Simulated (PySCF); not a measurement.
# F3Si (trifluorosilyl): UBP86/STO-3G (max memory mb 1860)

Wanted: a structure relaxation of F3Si (trifluorosilyl). The job is set up through a Python script.

Program for the calculation: PySCF 2.14.0.

### 1 The system as given

The species is F3Si (4 atoms), typed as a doublet with charge 0. As SMILES, `F[Si](F)F`. The shape is that of a PBE0-D4/def2-TZVP optimisation. The run starts from this shape.

Bond lengths: F1–Si2 1.581 Å, Si2–F3 1.581 Å, Si2–F4 1.581 Å. Angles: F1–Si2–F3 107.9°, F1–Si2–F4 107.9°, F3–Si2–F4 107.9°.

### 2 A geometry optimisation at UBP86/STO-3G (max memory mb 1860)

Input file input.xyz:

```xyz
4
F3Si
F      0.784850    -0.507040     1.151700
Si    -0.282750     0.213060     0.234280
F     -0.994260    -0.892250    -0.644340
F      0.492160     1.186230    -0.741640
```

Input file input.py:

```python
from pyscf import gto, dft
from pyscf.geomopt.geometric_solver import kernel as optimise

molecule = gto.Mole()
molecule.atom = 'input.xyz'
molecule.basis = 'sto-3g'
molecule.spin = 1
molecule.verbose = 3
molecule.max_memory = 1860
molecule.build()

ks = dft.UKS(molecule)
ks.xc = 'bp86'
ks.conv_tol = 1e-10
ks.grids.level = 4
converged, mol_eq = optimise(ks, maxsteps=60, convergence_set='GAU_TIGHT')
print('converged:', converged)
print(mol_eq.tostring())

ks.reset(mol_eq)
molecule = mol_eq
ks.kernel()
if not ks.converged:
    ks = ks.newton().run(ks.mo_coeff, ks.mo_occ)
etot = ks.e_tot
print('E = %.10f Eh' % etot)
```

Command:

```sh
$ OMP_NUM_THREADS=1 python input.py
```

The log of the run:

```text
convergence_set           GAU_TIGHT
[... 22 lines left out ...]
> Convergence Criteria:
[... 18 lines left out ...]
WARN: HOMO -0.193643026236351 >= LUMO -0.19364302623635
[... 20 lines left out ...]
converged SCF energy = -581.312329245899  <S^2> = 0.75082886  2S+1 = 2.0008287
[... 56 lines left out ...]
converged SCF energy = -581.314169160361  <S^2> = 0.75098443  2S+1 = 2.0009842
[... 57 lines left out ...]
converged SCF energy = -581.314167698323  <S^2> = 0.75098811  2S+1 = 2.0009879
[... 56 lines left out ...]
converged SCF energy = -581.314169624136  <S^2> = 0.75098524  2S+1 = 2.000985
[... 48 lines left out ...]
Converged! =D
[... 1 line left out ...]
converged: True
F           0.80028978       -0.51813638        1.15837496
Si         -0.39946652        0.27786900        0.29813871
F          -1.01086251       -0.95927212       -0.65496515
F           0.50056412        1.15192894       -0.81508194

WARN: HOMO -0.232136357910406 >= LUMO -0.232136357910407

converged SCF energy = -581.314169747454  <S^2> = 0.75098428  2S+1 = 2.000984
E = -581.3141697475 Eh
```

It took 71 s on 1 thread of Arm Neoverse N1, shared host; peak memory 0.34 GiB.

Step by step:

```csv
step,energy from the first frame kept (eV),largest force (eV/Å)
0,0.0000,5.0733
1,-0.5138,1.2342
2,-0.5625,0.2425
3,-0.5638,0.0311
4,-0.5638,0.0023
5,-0.5638,0.0043
6,-0.5638,0.0303
7,-0.5638,0.0410
8,-0.5638,0.0342
9,-0.5638,0.0244
10,-0.5638,0.0101
11,-0.5638,0.0015
12,-0.5638,0.0016
```

After the run. Bond lengths: F1–Si2 1.677 Å, Si2–F3 1.677 Å, Si2–F4 1.677 Å. Angles: F1–Si2–F3 101.7°, F1–Si2–F4 101.8°, F3–Si2–F4 101.7°.

### 3 Results

At UBP86/STO-3G (max memory mb 1860):

| quantity | value |
| --- | --- |
| total energy at the end | -581.31417 Eh |
| dipole moment | 0.77 D |
| HOMO energy (highest over α and β) | -1.63 eV |
| LUMO energy (lowest over α and β) | -0.64 eV |
| ⟨S²⟩ | 0.751 |

In words: At the final geometry: Bond lengths: F1–Si2 1.677 Å, Si2–F3 1.677 Å, Si2–F4 1.677 Å. Angles: F1–Si2–F3 101.7°, F1–Si2–F4 101.8°, F3–Si2–F4 101.7°. The optimisation took 12 steps and changed the energy by -0.564 eV.
